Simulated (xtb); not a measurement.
# One shape, several levels: C2H5Ga (SMILES C=[CH][GaH2])

We compute a comparison of 4 runs (GFN-FF, GFN2-xTB, GFN0-xTB, GFN1-xTB) of C2H5Ga. 

Program for the calculation: xtb 6.7.1.

3 further runs of the same task are left out: 1 that didn't finish, 2 set aside as unsound or not needed.

## (1) The molecule

The species is C2H5Ga (8 atoms), meant as a singlet with charge 0. As SMILES, `C=[CH][GaH2]`. Geometry: a GFN2-xTB relaxation, a rough one for these elements and not checked as a minimum.

Bond lengths: C1–C2 1.330 Å, C2–Ga3 2.007 Å, C1–H4 1.087 Å, C1–H5 1.082 Å, C2–H6 1.089 Å, Ga3–H7 1.580 Å, Ga3–H8 1.584 Å. Angles: C1–C2–Ga3 116.3°, C1–C2–H6 119.4°, Ga3–C2–H6 124.3°, C2–C1–H4 120.3°, C2–C1–H5 124.0°, C2–Ga3–H7 117.3°, C2–Ga3–H8 125.8°, H4–C1–H5 115.7°, H7–Ga3–H8 116.8°.

## (2) Energy and forces at GFN-FF (run 1)

Input file struc.xyz:

```xyz
8
start
C     -0.55266     1.05092    -0.71783
C     -0.48033     0.40834     0.44411
Ga     0.73650    -1.18722     0.50332
H      0.02792     0.70928    -1.57087
H     -1.16990     1.92291    -0.88938
H     -1.06834     0.76405     1.28908
H      1.52659    -1.54690    -0.81702
H      0.98022    -2.12136     1.75857
```

The run is started by

```
$ xtb struc.xyz --uhf 0 --grad --gff -P 1 | tee xtb.out
```

What it wrote:

```text
* xtb version 6.7.1
[...]
         ::                     SUMMARY                     ::
         :::::::::::::::::::::::::::::::::::::::::::::::::::::
         :: total energy              -1.048976320519 Eh    ::
         :: gradient norm              0.029132293245 Eh/a0 ::
         ::.................................................::
         :: bond energy               -1.087923327966 Eh    ::
         :: angle energy               0.000632144033 Eh    ::
         :: torsion energy             0.000375407416 Eh    ::
         :: repulsion energy           0.043183745309 Eh    ::
         :: electrostat energy        -0.002467526179 Eh    ::
         :: dispersion energy         -0.002731594799 Eh    ::
         :: HB energy                  0.000000000000 Eh    ::
         :: XB energy                  0.000000000000 Eh    ::
         :: bonded atm energy         -0.000045168333 Eh    ::
         :: external energy            0.000000000000 Eh    ::
         :: add. restraining           0.000000000000 Eh    ::
         :: total charge               0.000000000000 e     ::
[...]
molecular dipole:
                 x           y           z       tot (Debye)
 q only:        0.019      -0.020      -0.010       0.075
           -------------------------------------------------
          | TOTAL ENERGY               -1.048976320519 Eh   |
          | GRADIENT NORM               0.029132293245 Eh/α |
           -------------------------------------------------
########################################################################
[WARNING] Runtime exception occurred
-1- gfnff_setup: Could not read topology file.
########################################################################
[...]
```

Standard error:

```text
normal termination of xtb
```

Run time: 0.031 s. Hardware: 1 thread of Intel Xeon Platinum 8488C (Sapphire Rapids), shared host.

## (3) Energy and gradient at GFN2-xTB (run 2)

Input file struc.tmol:

```
$coord
     -1.044376040036      1.985950978892     -1.356502104040  c
     -0.907692149441      0.771650765730      0.839246269208  c
      1.391783290787     -2.243520649678      0.951136953047  ga
      0.052761153400      1.340344945675     -2.968514077391  h
     -2.210790593200      3.633773262304     -1.680684620720  h
     -2.018870007983      1.443845245520      2.436008152733  h
      2.884837004592     -2.923217342184     -1.543944038342  h
      1.852347341881     -4.008789411736      3.323215670983  h
$end
```

The run is started by

```
$ xtb struc.tmol --json --grad --gfn 2 > xtb.out 2> xtb.err
```

What it wrote:

```text
* xtb version 6.7.1
[...]
          :  # basis functions                  23          :
[...]
          :  # electrons                        16          :
[...]
          :  Hamiltonian                  GFN2-xTB          :
[...]
          :  net charge                          0          :
          :  unpaired electrons                  0          :
[...]
   *** convergence criteria satisfied after 12 iterations ***
[...]
         ::                     SUMMARY                     ::
         :::::::::::::::::::::::::::::::::::::::::::::::::::::
         :: total energy              -7.941744998317 Eh    ::
         :: gradient norm              0.000423276505 Eh/a0 ::
         :: HOMO-LUMO gap              4.149945352877 eV    ::
         ::.................................................::
         :: SCC energy                -8.055218372336 Eh    ::
         :: -> isotropic ES            0.012657625286 Eh    ::
         :: -> anisotropic ES          0.001433343774 Eh    ::
         :: -> anisotropic XC          0.004985046280 Eh    ::
         :: -> dispersion             -0.003557518322 Eh    ::
         :: repulsion energy           0.113473374019 Eh    ::
         :: add. restraining           0.000000000000 Eh    ::
         :: total charge              -0.000000000000 e     ::
         :::::::::::::::::::::::::::::::::::::::::::::::::::::
[...]
         8        2.0000           -0.3979886             -10.8298 (HOMO)
         9                         -0.2454809              -6.6799 (LUMO)
[...]
     #   Z          covCN         q      C6AA      α(0)
     1   6 c        2.884    -0.057    29.402     8.890
     2   6 c        2.764    -0.091    30.259     9.009
     3  31 ga       2.704     0.138   215.220    32.899
     4   1 h        0.925     0.068     2.104     2.268
     5   1 h        0.925     0.048     2.340     2.392
     6   1 h        0.925     0.063     2.160     2.298
     7   1 h        0.897    -0.092     5.314     3.607
     8   1 h        0.895    -0.079     4.884     3.458
[...]
     #   Z sym  total        # sym  WBO       # sym  WBO       # sym  WBO
 ---------------------------------------------------------------------------
     1   6 c    3.992 --     2 c    1.933     5 h    0.966     4 h    0.939
                             3 ga   0.152
     2   6 c    3.959 --     1 c    1.933     6 h    0.922     3 ga   0.904
                             8 h    0.101
     3  31 ga   2.745 --     2 c    0.904     7 h    0.793     8 h    0.792
                             1 c    0.152
     4   1 h    0.995 --     1 c    0.939
     5   1 h    0.998 --     1 c    0.966
     6   1 h    0.996 --     2 c    0.922
     7   1 h    0.991 --     3 ga   0.793
     8   1 h    0.994 --     3 ga   0.792     2 c    0.101
 ---------------------------------------------------------------------------
[...]
molecular dipole:
                 x           y           z       tot (Debye)
 q only:       -0.309       0.452      -0.117
   full:       -0.338       0.459      -0.064       1.458
molecular quadrupole (traceless):
[...]
          | TOTAL ENERGY               -7.941744998317 Eh   |
          | GRADIENT NORM               0.000423276505 Eh/α |
          | HOMO-LUMO GAP               4.149945352877 eV   |
           -------------------------------------------------
[...]
```

Standard error:

```text
normal termination of xtb
```

It took 0.048 s on 1 thread of Intel Xeon Platinum 8488C (Sapphire Rapids), shared host.

Run 3 isn't shown in full; the table further down has it.

## (4) Energy and forces at GFN1-xTB (run 4)

Input file .CHRG:

```
0
```

Input file .UHF:

```
0
```

Input file geom.xyz:

```xyz
8

C     -0.552660     1.050920    -0.717830
C     -0.480330     0.408340     0.444110
Ga     0.736500    -1.187220     0.503320
H      0.027920     0.709280    -1.570870
H     -1.169900     1.922910    -0.889380
H     -1.068340     0.764050     1.289080
H      1.526590    -1.546900    -0.817020
H      0.980220    -2.121360     1.758570
```

The run is started by

```
$ xtb geom.xyz --json --grad --gfn 1 > geom.out
```

What it wrote:

```text
* xtb version 6.7.1
[...]
          :  # basis functions                  28          :
[...]
          :  # electrons                        16          :
[...]
          :  Hamiltonian                  GFN1-xTB          :
[...]
          :  net charge                          0          :
          :  unpaired electrons                  0          :
[...]
   *** convergence criteria satisfied after 9 iterations ***
[...]
         ::                     SUMMARY                     ::
         :::::::::::::::::::::::::::::::::::::::::::::::::::::
         :: total energy              -8.183689187025 Eh    ::
         :: gradient norm              0.019202672817 Eh/a0 ::
         :: HOMO-LUMO gap              4.396055430521 eV    ::
         ::.................................................::
         :: SCC energy                -8.297306499666 Eh    ::
         :: -> electrostatic           0.004958871783 Eh    ::
         :: repulsion energy           0.115483277579 Eh    ::
         :: dispersion energy         -0.001865964939 Eh    ::
         :: halogen bond corr.         0.000000000000 Eh    ::
         :: add. restraining           0.000000000000 Eh    ::
         :: total charge               0.000000000000 e     ::
         :::::::::::::::::::::::::::::::::::::::::::::::::::::
[...]
         8        2.0000           -0.4205865             -11.4447 (HOMO)
         9                         -0.2590344              -7.0487 (LUMO)
[...]
     #   Z sym  total        # sym  WBO       # sym  WBO       # sym  WBO
 ---------------------------------------------------------------------------
     1   6 C    3.996 --     2 C    1.936     5 H    0.971     4 H    0.960
                             3 Ga   0.124
     2   6 C    3.941 --     1 C    1.936     6 H    0.956     3 Ga   0.926
     3  31 Ga   2.853 --     2 C    0.926     7 H    0.872     8 H    0.866
                             1 C    0.124
     4   1 H    1.010 --     1 C    0.960
     5   1 H    1.007 --     1 C    0.971
     6   1 H    1.008 --     2 C    0.956
     7   1 H    0.986 --     3 Ga   0.872
     8   1 H    0.988 --     3 Ga   0.866
 ---------------------------------------------------------------------------
[...]
          | TOTAL ENERGY               -8.183689187025 Eh   |
          | GRADIENT NORM               0.019202672817 Eh/α |
          | HOMO-LUMO GAP               4.396055430521 eV   |
           -------------------------------------------------
[...]
```

Standard error:

```text
normal termination of xtb
```

It took 0.039 s on 1 thread of Intel Xeon Platinum 8488C (Sapphire Rapids), shared host.

## (5) Overview of the runs

```tsv
run	level	energy (Eh)	dipole moment (D)	dispersion energy (kJ/mol)	largest force (eV/Å)	wall time
1	GFN-FF	-1.048976	0.07	-7.17	0.739	0.031 s
2	GFN2-xTB	-7.941745	1.46	-9.34	0.012	0.048 s
3	GFN0-xTB	-8.227880	1.02	-3.87	0.725	0.043 s
4	GFN1-xTB	-8.183689	0.93	-4.90	0.719	0.039 s
```

## (6) What came out

```
                       quantity         value
            run 4: total energy   -8.18369 Eh
           run 4: dipole moment        0.93 D
             run 4: HOMO energy     -11.44 eV
             run 4: LUMO energy      -7.05 eV
           run 4: HOMO–LUMO gap       4.40 eV
       run 4: dispersion energy  -4.90 kJ/mol
run 4: largest force on an atom    0.719 eV/Å
```

**Reading.** The dipole moment (its size) runs from 0.07 D (GFN-FF) to 1.46 D (GFN2-xTB). The two dipoles point in opposite directions. Over runs 2, 3, 4 the HOMO–LUMO gap runs from 4.15 eV (GFN2-xTB) to 4.40 eV (GFN1-xTB). Force-field and semi-empirical energies have zeros of their own, so their totals don't compare. All runs together took 0.16 s, the longest 0.048 s.
